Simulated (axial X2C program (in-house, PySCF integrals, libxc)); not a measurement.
**All-electron X2C curves of AtCl⁺**

What are the state, bond length, wavenumber and bond energy of AtCl⁺, and what does spin–orbit coupling change?

Method: all-electron X2C, At dyall-cv3z, Cl dyall-av3z; program: an in-house X2C program for linear molecules on PySCF integrals.

All values are calculated.

### Step 1. Input

task.json

```json
{"zs": [85, 17], "q": 1, "bas": ["dyall-cv3z", "dyall-av3z"], "levels": ["PBE0", "HF", "TPSS"], "cc": true, "r0": 2.46, "thr": -1.0, "nmax": 90, "npts": 10, "nst": 2, "ntry": 6}
```

Keys: zs atomic numbers; q charge; bas basis sets; levels methods (HF also brings MP2); cc coupled cluster on or off; r0 starting distance in Å; thr threshold in hartree for freezing inner shells (an s shell follows its p shell); nmax most natural virtual spinors; npts points asked for on the curve; nst determinants followed; ntry starts of the search.

Launch:

```
$ python so2c.py task.json out
```

Spin-free means the one-electron spin-free X2C Hamiltonian; two-component (2c) means X2C with spin–orbit coupling and atomic mean-field two-electron Coulomb and Gaunt terms. Basis: At dyall-cv3z contracted to [12s14p10d5f1g], Cl dyall-av3z contracted to [9s8p3d2f]; Gaussian nuclei, density fitting. Masses: At 209.987 u, Cl 34.969 u.

Notation: σ, π±, δ± give the projection m of an orbital's angular momentum (0, ±1, ±2), α and β its spin, Λ and M_S the sums; ω is the projection of a spinor's total angular momentum and Ω the sum. Logs are in hartree.

The results follow Hamiltonian by Hamiltonian and level by level.

### Step 2. Which state to follow

PBE0 moves the distance from 2.460 Å to 2.377 Å and compares determinants there.

Spin-free determinants:

| ΔE (eV) | state | open shells |
| --- | --- | --- |
| 0.00 | M_S = 1/2, Λ = 1 | beyond closed shells: π+α, π+β, π-α |
| 1.73 | M_S = 3/2, Λ = 0 | beyond closed shells: σα, π+α, π-α |
| 2.23 | M_S = 1/2, Λ = 0 | beyond closed shells: σβ, π+α, π-α |
| 2.65 | M_S = 1/2, Λ = 2 | beyond closed shells: σα, π+α, π+β |
| 2.65 | M_S = 1/2, Λ = 0 | beyond closed shells: σα, π+β, π-α |
| 3.80 | M_S = 3/2, Λ = 2 | beyond closed shells: σα, 2 × π+α, 2 × π+β, 2 × π-α |
| 4.08 | M_S = 1/2, Λ = 0 | beyond closed shells: σα |

Two-component determinants:

```tsv
ΔE (eV)	state	open shells
0.00	Ω = 3/2	excess of +ω over −ω: ω = 3/2
1.67	Ω = 1/2	excess of +ω over −ω: ω = 1/2
2.27	Ω = 1/2	excess of +ω over −ω: ω = 1/2
3.17	Ω = 1/2	excess of +ω over −ω: 2 × ω = -1/2, ω = 3/2
3.34	Ω = 5/2	excess of +ω over −ω: 2 × ω = 1/2, ω = 3/2
3.91	Ω = 7/2	excess of +ω over −ω: ω = 1/2, 2 × ω = 3/2
4.26	Ω = 5/2	excess of +ω over −ω: ω = -1/2, 2 × ω = 3/2
```

### Step 3. PBE0, spin-free

State followed: M_S = 1/2, Λ = 1 (beyond closed shells: π+α, π+β, π-α). The scan is laid around 2.377 Å, a first estimate of the minimum, and this SCF restarts from the orbitals of the search.

Output at 2.377 Å:

```text
spin-free X2C-1e  PBE0
basis functions 210  fitting functions 1127  grid points 5084
iter        total energy     max residual
   1     -23334.820821334     4.48e-05
   2     -23334.820821342     4.16e-05
   3     -23334.820821359     7.65e-06
   4     -23334.820821359     5.33e-06
converged
one-electron -32469.12621241  Coulomb 9261.53723920  exact exchange -110.53112606  xc functional -338.39237954  nuclear repulsion 321.69165746
```

Along the bond, energies from the lowest point:

| R (Å) | E (eV) | μ (D) | HOMO (eV) | LUMO (eV) | iterations |
| --- | --- | --- | --- | --- | --- |
| 2.068 | 0.9465 | 0.38 | -13.65 | -11.68 | 22 |
| 2.163 | 0.3216 | 0.19 | -13.81 | -11.85 | 20 |
| 2.234 | 0.0881 | 0.06 | -13.92 | -11.97 | 16 |
| 2.306 | 0.0000 | -0.06 | -14.02 | -12.07 | 16 |
| 2.377 | 0.0197 | -0.16 | -14.11 | -12.17 | 4 |
| 2.460 | 0.1402 | -0.26 | -14.20 | -12.27 | 18 |
| 2.543 | 0.3318 | -0.35 | -14.28 | -12.35 | 17 |
| 2.650 | 0.6418 | -0.44 | -14.36 | -12.44 | 20 |
| 2.781 | 1.0634 | -0.54 | -14.44 | -12.51 | 22 |
| 2.971 | 1.6357 | -0.58 | -14.47 | -12.48 | 23 |

Dipoles are positive if Cl is the positive end and refer to the centre of mass.

Outer orbitals at the reference distance:

```csv
symmetry,occupied,ε (eV),atomic character
σα,yes,-31.21,"50% Cl s, 37% At s, 5% Cl p"
σβ,yes,-30.79,"56% Cl s, 31% At s, 4% Cl p"
σα,yes,-28.29,"46% At s, 40% Cl s, 5% Cl p"
σβ,yes,-27.62,"52% At s, 35% Cl s, 5% Cl p"
σα,yes,-18.34,"56% Cl p, 35% At p, 4% Cl s"
σβ,yes,-18.18,"57% Cl p, 33% At p, 4% Cl s"
π-α,yes,-16.94,"66% Cl p, 31% At p"
π+α,yes,-16.94,"66% Cl p, 31% At p"
π+β,yes,-16.56,"72% Cl p, 24% At p"
π-β,yes,-16.12,"76% Cl p, 21% At p"
π-α,yes,-14.77,"63% At p, 32% Cl p, 2% Cl d"
π+α,yes,-14.77,"63% At p, 32% Cl p, 2% Cl d"
π+β,yes,-14.11,"69% At p, 26% Cl p, 3% Cl d"
π-β,no,-12.17,"73% At p, 22% Cl p, 3% Cl d"
σα,no,-10.12,"47% At p, 30% Cl p, 9% At d"
σβ,no,-9.86,"48% At p, 29% Cl p, 9% At d"
σα,no,-4.28,"50% Cl s, 20% At s, 16% Cl p"
```

PBE0 fields in the half plane through the axis: z from -2.4 to 4.5 Å across, distance from the axis 0.15 to 2.25 Å upwards; At lies at z = 0 and Cl at z = 2.377 Å; the ELF is damped to zero where the density is low.

log10 density (e/bohr³). Ten even steps from ' ' (-5.09 ) to '@' (1.99 ):
```
    ....::::::------::::::::::::::::::......    
  ....::::--------------------------::::::....  
....::------==========------------------::::..  
..::::--======++++++==================----::::..
..::----==++++++++++++++====++++++++++==----::..
..::--====++++******++++++++++******++++==--::..
::::--==++++**######**++++++**********++==--::::
::::--==++**##%%@@%%##**++++**##%%##**++==----::
```

ELF. Ten even steps from '0' (0.00 ) to '9' (0.91 ):
```
000001333210000000000000
000024666531000122100000
000146788752001355420000
000257888863114788752000
001357766654247999873100
001356434334468999984100
001354477743578214985200
001344635362584682685200
```

Re = 2.326 Å, ωe = 418 cm⁻¹, ωexe = 1.16 cm⁻¹, Be = 0.104 cm⁻¹, De = 2.50 eV, μ = -0.09 D.

### Step 4. HF, spin-free

Output at 2.377 Å:

```text
spin-free X2C-1e  HF
basis functions 210  fitting functions 1127  grid points 5084
iter        total energy     max residual
   1     -23328.021820013     6.98e-01
   2     -23328.060587891     1.20e-02
   3     -23328.062551462     2.59e-02
   4     -23328.063560243     1.39e-02
   5     -23328.064026621     3.27e-03
   6     -23328.064182204     4.32e-03
   7     -23328.064215461     1.55e-03
   8     -23328.064229307     8.34e-04
   9     -23328.064243506     2.01e-03
  10     -23328.064254381     1.39e-03
  11     -23328.064258038     3.16e-04
  12     -23328.064258647     8.80e-05
  13     -23328.064258708     7.01e-05
  14     -23328.064258720     1.25e-05
  15     -23328.064258722     3.38e-06
  16     -23328.064258722     3.44e-06
  17     -23328.064258722     7.63e-07
converged
one-electron -32467.63250761  Coulomb 9260.15191988  exact exchange -442.27532845  xc functional 0.00000000  nuclear repulsion 321.69165746
```

No constants are quoted: fits of two degrees disagree.

### Step 5. TPSS, spin-free

Output at 2.377 Å:

```text
spin-free X2C-1e  TPSS
basis functions 210  fitting functions 1127  grid points 5084
iter        total energy     max residual
   1     -23334.363966874     2.51e-01
   2     -23334.366354006     1.11e-02
   3     -23334.366408034     4.37e-02
   4     -23334.366541863     7.86e-03
   5     -23334.366719738     2.15e-02
   6     -23334.366793542     3.49e-03
   7     -23334.366795497     9.41e-04
   8     -23334.366797200     8.33e-04
   9     -23334.366797376     1.13e-04
  10     -23334.366797398     5.48e-05
  11     -23334.366797399     1.95e-05
converged
one-electron -32467.48281581  Coulomb 9259.84058347  exact exchange 0.00000000  xc functional -448.41622252  nuclear repulsion 321.69165746
```

Re = 2.355 Å, ωe = 392 cm⁻¹, ωexe = 1.19 cm⁻¹, Be = 0.1014 cm⁻¹, De = 2.74 eV, μ = 0.13 D.

### Step 6. MP2 and beyond, spin-free

Correlated methods: 13 electrons correlated (frozen shells, counted by type: At 5 s, 4 p, 3 d, 1 f; Cl 2 s, 1 p), 231 virtual spinors in MP2, 90 natural virtuals in coupled cluster.

Output of the correlated part at 2.377 Å:

```text
correlated 13  virtual 231  natural virtual 90  E(MP2) -0.303493038  MP2 remainder -0.011645496
iter   CCSD correlation   residual
   1     -0.311026872   1.18e-01
   2     -0.319337111   4.73e-02
   3     -0.321383797   2.35e-02
   4     -0.321551643   1.31e-02
   5     -0.321845807   7.45e-03
   6     -0.321907408   2.99e-03
   7     -0.321922221   9.55e-04
   8     -0.321927251   3.97e-04
   9     -0.321922314   1.72e-04
  10     -0.321923696   6.79e-05
  11     -0.321923350   2.24e-05
  12     -0.321923654   9.25e-06
  13     -0.321923636   3.55e-06
(T) -0.014499516  T1 0.0357  D1 0.1167  max T2 0.115
```

T1 in the output is the amplitude norm over the root of the electron number; divide by √2 for the Lee–Taylor value.

MP2: No constants are quoted: the reference is strongly spin-contaminated.

CCSD: Re = 2.345 Å, ωe = 404 cm⁻¹, Be = 0.1022 cm⁻¹, De = 1.97 eV. T1 at Re = 0.024 (Lee–Taylor, the printed value over √2).

CCSD(T): Re = 2.351 Å, ωe = 403 cm⁻¹, Be = 0.1017 cm⁻¹, De = 2.14 eV. T1 at Re = 0.024 (Lee–Taylor, the printed value over √2).

### Step 7. A higher determinant, spin-free

State: M_S = 3/2, Λ = 0 (beyond closed shells: σα, π+α, π-α).

Output at the reference distance:

```text
spin-free X2C-1e  PBE0
basis functions 210  fitting functions 1127  grid points 5084
iter        total energy     max residual
   1     -23334.757297964     2.05e-05
   2     -23334.757297972     1.48e-05
converged
one-electron -32469.08940739  Coulomb 9261.60350169  exact exchange -110.54152272  xc functional -338.42152701  nuclear repulsion 321.69165746
```

| R (Å) | E above the lowest PBE0 point (eV) |
| --- | --- |
| 2.068 | 4.112 |
| 2.163 | 2.998 |
| 2.234 | 2.424 |
| 2.306 | 2.020 |
| 2.377 | 1.748 |
| 2.460 | 1.560 |
| 2.543 | 1.474 |
| 2.650 | 1.471 |
| 2.781 | 1.571 |

No constants are quoted: too few points lie around the minimum for a second fit to confirm the first.

### Step 8. The spin-free curves together

Energy (eV) of the followed determinant, spin-free, from each level's lowest point:

| R (Å) | PBE0 | HF | MP2 (spin-contaminated) | CCSD | CCSD(T) | TPSS |
| --- | --- | --- | --- | --- | --- | --- |
| 2.068 | 0.947 | 0.973 | 0.991 | n/a | n/a | 1.091 |
| 2.163 | 0.322 | 0.331 | 0.337 | 0.384 | 0.411 | 0.416 |
| 2.234 | 0.088 | 0.092 | 0.092 | 0.120 | 0.138 | 0.145 |
| 2.306 | 0.000 | 0.000 | 0.000 | 0.005 | 0.014 | 0.019 |
| 2.377 | 0.020 | 0.016 | 0.026 | 0.000 | 0.000 | 0.000 |
| 2.460 | 0.140 | 0.121 | 0.210 | 0.096 | 0.088 | 0.076 |
| 2.543 | 0.332 | 0.248 | 0.603 | 0.281 | 0.268 | 0.225 |
| 2.650 | 0.642 | 0.370 | 1.066 | n/a | n/a | 0.482 |
| 2.781 | 1.063 | 0.467 | 1.446 | n/a | n/a | 0.847 |
| 2.971 | 1.636 | 0.551 | 1.772 | n/a | n/a | 1.395 |

### Step 9. PBE0, 2c

State followed: Ω = 3/2 (excess of +ω over −ω: ω = 3/2). The scan is laid around 2.377 Å, a first estimate of the minimum, and this SCF restarts from the orbitals of the search.

The SCF at the reference distance of 2.377 Å:

```text
two-component X2C + atomic mean field  PBE0
basis functions 210  fitting functions 1127  grid points 5084
iter        total energy     max residual
   1     -23345.819696778     7.47e-05
   2     -23345.819696779     6.43e-06
converged
one-electron -32455.81810469  Coulomb 9260.46108719  exact exchange -110.55028820  xc functional -338.55779022  nuclear repulsion 321.69165746  atomic mean-field constant -23.04625832
```

Along the bond, energies from the lowest point:

| R (Å) | E (eV) | μ (D) | HOMO (eV) | LUMO (eV) | iterations |
| --- | --- | --- | --- | --- | --- |
| 2.068 | 1.1998 | -0.22 | -13.47 | -10.81 | 23 |
| 2.163 | 0.4895 | -0.51 | -13.63 | -10.97 | 24 |
| 2.234 | 0.1922 | -0.72 | -13.74 | -11.08 | 22 |
| 2.306 | 0.0414 | -0.92 | -13.84 | -11.19 | 20 |
| 2.377 | 0.0000 | -1.10 | -13.93 | -11.28 | 2 |
| 2.460 | 0.0522 | -1.29 | -14.03 | -11.39 | 23 |
| 2.543 | 0.1796 | -1.46 | -14.11 | -11.48 | 21 |
| 2.650 | 0.4140 | -1.65 | -14.19 | -11.58 | 24 |
| 2.781 | 0.7570 | -1.84 | -14.25 | -11.67 | 25 |
| 2.971 | 1.2776 | -1.94 | -14.16 | -11.74 | 31 |

Dipoles are positive if Cl is the positive end and refer to the centre of mass.

Outer spinors at the reference distance:

| ω | occupied | ε (eV) | atomic character | λ mixture |
| --- | --- | --- | --- | --- |
| 1/2 | yes | -30.90 | 45% At s, 42% Cl s, 6% Cl p | 100% σ |
| -1/2 | yes | -30.43 | 49% Cl s, 38% At s, 5% Cl p | 100% σ |
| 1/2 | yes | -28.00 | 48% Cl s, 39% At s, 5% At p | 100% σ |
| -1/2 | yes | -27.38 | 46% At s, 41% Cl s, 5% At p | 100% σ |
| -1/2 | yes | -18.75 | 64% At p, 29% Cl p, 3% Cl s | 59% σ, 41% π |
| 1/2 | yes | -18.71 | 56% At p, 36% Cl p, 4% Cl s | 76% σ, 24% π |
| -1/2 | yes | -16.81 | 55% Cl p, 40% At p | 61% π, 39% σ |
| 1/2 | yes | -16.48 | 56% Cl p, 40% At p | 76% π, 24% σ |
| 3/2 | yes | -16.26 | 71% Cl p, 26% At p | 100% π |
| -3/2 | yes | -15.59 | 81% Cl p, 15% At p | 100% π |
| -1/2 | yes | -15.13 | 73% Cl p, 23% At p, 2% At d | 93% π, 7% σ |
| 1/2 | yes | -14.73 | 65% Cl p, 30% At p, 3% At d | 90% π, 10% σ |
| 3/2 | yes | -13.93 | 68% At p, 27% Cl p, 3% Cl d | 100% π |
| -3/2 | no | -11.28 | 77% At p, 17% Cl p, 4% Cl d | 100% π |
| 1/2 | no | -9.67 | 51% At p, 27% Cl p, 9% At d | 91% σ, 9% π |
| -1/2 | no | -9.45 | 50% At p, 28% Cl p, 9% At d | 94% σ, 6% π |
| 1/2 | no | -4.30 | 47% Cl s, 22% At s, 17% Cl p | 100% σ |

PBE0 fields in the half plane through the axis: z from -2.4 to 4.5 Å across, distance from the axis 0.15 to 2.25 Å upwards; At lies at z = 0 and Cl at z = 2.377 Å; the ELF is damped to zero where the density is low.

log10 density (e/bohr³). Ten even steps from '0' (-5.03 ) to '9' (1.99 ):
```
001122223222222222211100
011223333333323333222110
112233444443333333332210
122334455444444444433221
123344555554445555443321
123445566655555665554321
123455677765556666654322
223456789876556787654332
```

ELF. Ten even steps from '0' (0.00 ) to '9' (0.90 ):
```
000001233210000000000000
000024566420000122100000
000146788741002455420000
000257888763125788752000
001367766654247999874100
001366444444468999985200
001355476743578214985200
001354635363584682785200
```

Re = 2.374 Å, ωe = 380 cm⁻¹, ωexe = 1.14 cm⁻¹, Be = 0.09976 cm⁻¹, De = 2.19 eV, μ = -1.09 D.

### Step 10. HF, 2c

The SCF at the reference distance of 2.377 Å:

```text
two-component X2C + atomic mean field  HF
basis functions 210  fitting functions 1127  grid points 5084
iter        total energy     max residual
   1     -23338.912771146     1.16e+00
   2     -23338.950917459     1.13e-02
   3     -23338.952493718     3.61e-02
   4     -23338.953061924     1.41e-02
   5     -23338.953260109     2.89e-03
   6     -23338.953309130     3.87e-03
   7     -23338.953316365     9.32e-04
   8     -23338.953318309     5.57e-04
   9     -23338.953319578     8.14e-04
  10     -23338.953321272     4.02e-04
  11     -23338.953322090     1.06e-04
  12     -23338.953322503     1.55e-04
  13     -23338.953322620     9.37e-05
  14     -23338.953322670     2.48e-05
  15     -23338.953322694     3.62e-05
  16     -23338.953322703     2.36e-05
  17     -23338.953322705     5.46e-06
  18     -23338.953322706     3.55e-06
  19     -23338.953322706     2.47e-06
converged
one-electron -32454.46685743  Coulomb 9259.21049712  exact exchange -442.34236153  xc functional 0.00000000  nuclear repulsion 321.69165746  atomic mean-field constant -23.04625832
```

No constants are quoted: the points don't follow one smooth fit.

### Step 11. TPSS, 2c

The SCF at the reference distance of 2.377 Å:

```text
two-component X2C + atomic mean field  TPSS
basis functions 210  fitting functions 1127  grid points 5084
iter        total energy     max residual
   1     -23345.347653142     2.81e-01
   2     -23345.349971237     1.11e-02
   3     -23345.350342812     2.05e-02
   4     -23345.350456508     1.63e-02
   5     -23345.350481882     5.35e-03
   6     -23345.350484744     5.71e-04
   7     -23345.350484998     1.19e-03
   8     -23345.350485251     4.03e-05
   9     -23345.350485257     7.74e-05
  10     -23345.350485258     4.87e-06
converged
one-electron -32454.13476934  Coulomb 9258.72352346  exact exchange 0.00000000  xc functional -448.58463851  nuclear repulsion 321.69165746  atomic mean-field constant -23.04625832
```

Re = 2.406 Å, ωe = 355 cm⁻¹, ωexe = 1.2 cm⁻¹, Be = 0.09714 cm⁻¹, De = 2.49 eV, μ = -0.85 D.

### Step 12. MP2 and beyond, 2c

Correlated methods: 13 electrons correlated (frozen shells, counted by type: At 5 s, 4 p, 3 d, 1 f; Cl 2 s, 1 p), 231 virtual spinors in MP2, 90 natural virtuals in coupled cluster.

Output of the correlated part at 2.377 Å:

```text
correlated 13  virtual 231  natural virtual 90  E(MP2) -0.299146826  MP2 remainder -0.011704762
iter   CCSD correlation   residual
   1     -0.305783872   1.11e-01
   2     -0.313468986   4.31e-02
   3     -0.315304056   1.97e-02
   4     -0.315366657   9.80e-03
   5     -0.315525459   5.19e-03
   6     -0.315552008   2.21e-03
   7     -0.315560223   6.75e-04
   8     -0.315562999   2.15e-04
   9     -0.315560420   8.24e-05
  10     -0.315560866   3.80e-05
  11     -0.315560653   1.62e-05
  12     -0.315560839   7.05e-06
  13     -0.315560836   2.79e-06
(T) -0.013777792  T1 0.0275  D1 0.0855  max T2 0.073
```

MP2: No constants are quoted: the reference is strongly spin-contaminated.

CCSD: No constants are quoted: the points don't follow one smooth fit.

CCSD(T): No constants are quoted: the points don't follow one smooth fit.

### Step 13. A higher determinant, 2c

State: Ω = 1/2 (excess of +ω over −ω: ω = 1/2).

Output at the reference distance:

```text
two-component X2C + atomic mean field  PBE0
basis functions 210  fitting functions 1127  grid points 5084
iter        total energy     max residual
   1     -23345.758436684     6.77e-05
   2     -23345.758436685     5.84e-06
converged
one-electron -32456.31286316  Coulomb 9260.98549521  exact exchange -110.54208244  xc functional -338.53438543  nuclear repulsion 321.69165746  atomic mean-field constant -23.04625832
```

| R (Å) | E above the lowest PBE0 point (eV) |
| --- | --- |
| 2.068 | 2.881 |
| 2.163 | 2.188 |
| 2.234 | 1.892 |
| 2.306 | 1.732 |
| 2.377 | 1.667 |
| 2.460 | 1.671 |
| 2.543 | 1.725 |
| 2.650 | 1.822 |
| 2.781 | 1.938 |

Re = 2.411 Å, ωe = 303 cm⁻¹, ωexe = 3.82 cm⁻¹, Be = 0.09671 cm⁻¹, μ = 0.81 D. Te = 1.66 eV.

### Step 14. The 2c curves together

Energy (eV) of the followed determinant, 2c, from each level's lowest point:

| R (Å) | PBE0 | HF | MP2 (spin-contaminated) | CCSD | CCSD(T) | TPSS |
| --- | --- | --- | --- | --- | --- | --- |
| 2.068 | 1.200 | 1.232 | 1.253 | n/a | n/a | 1.343 |
| 2.163 | 0.490 | 0.499 | 0.514 | 0.555 | 0.582 | 0.590 |
| 2.234 | 0.192 | 0.194 | 0.203 | 0.232 | 0.250 | 0.259 |
| 2.306 | 0.041 | 0.040 | 0.044 | 0.060 | 0.069 | 0.075 |
| 2.377 | 0.000 | 0.000 | 0.000 | 0.000 | 0.000 | 0.000 |
| 2.460 | 0.052 | 0.056 | 0.072 | 0.036 | 0.025 | 0.013 |
| 2.543 | 0.180 | 0.158 | 0.447 | 0.192 | 0.169 | 0.101 |
| 2.650 | 0.414 | 0.248 | 0.932 | 0.477 | 0.453 | 0.286 |
| 2.781 | 0.757 | 0.304 | 1.312 | n/a | n/a | 0.571 |
| 2.971 | 1.278 | 0.327 | 1.622 | n/a | n/a | 1.020 |

Time for the job: 4.4 min (1 thread of Arm Neoverse V1, shared host); peak memory 0.89 GiB.

### Step 15. Results

Lowest determinant that the search found at its distance, spin-free: M_S = 1/2, Λ = 1 (beyond closed shells: π+α, π+β, π-α).

Lowest determinant that the search found at its distance, 2c: Ω = 3/2 (excess of +ω over −ω: ω = 3/2).

```
Hamiltonian    level  Re (Å)  ωe (cm⁻¹)  De (eV)  μ (D)
  spin-free     PBE0   2.326        418     2.50  -0.09
  spin-free     CCSD   2.345        404     1.97    n/a
  spin-free  CCSD(T)   2.351        403     2.14    n/a
  spin-free     TPSS   2.355        392     2.74   0.13
         2c     PBE0   2.374        380     2.19  -1.09
         2c     TPSS   2.406        355     2.49  -0.85
```

Dipoles are positive if Cl is the positive end and refer to the centre of mass. 

Time per point (s) on 1 thread of Arm Neoverse V1, shared host (2c runs); the times are rough: PBE0 2.1, TPSS 1.4.

What this shows: At PBE0, going from spin-free to two-component changes Re by +49 mÅ, ωe by -9.0 %; at least one of these shifts is too large to ignore. It costs about 1.8 times the time. De moves by -0.31 eV; both De rest on single-determinant atoms, which can miss part of an open shell's spin–orbit lowering.

De refers to At+ + Cl, each in the lowest determinant found, which need not be this curve's own limit. Each curve is one determinant whose occupation by symmetry is held fixed; it was picked as the lowest of a PBE0 search that is not exhaustive. De is counted from the lowest determinant-based energies of the atoms at the same level, without counterpoise correction. Density functionals use the spin component along the axis (collinear). CCSD and (T) use frozen natural virtuals with an MP2 correction for the truncation. The meta-GGAs lack a current-density term, which matters for open shells with orbital currents, atoms included. The spin-free determinant is spin-contaminated at some levels. With the outer-core shells frozen, correlated bond lengths of heavy atoms tend to come out a few hundredths of an ångström too long. T1 at Re is 0.024 (Lee–Taylor), above the customary mark of 0.02.

Time and hardware: 13 timed runs behind this (inputs of 2 atoms) took 8.6 to 57 s of wall time each (median 18 s), on one thread of Arm Neoverse V1. The machines were shared with other jobs, which can slow a run.
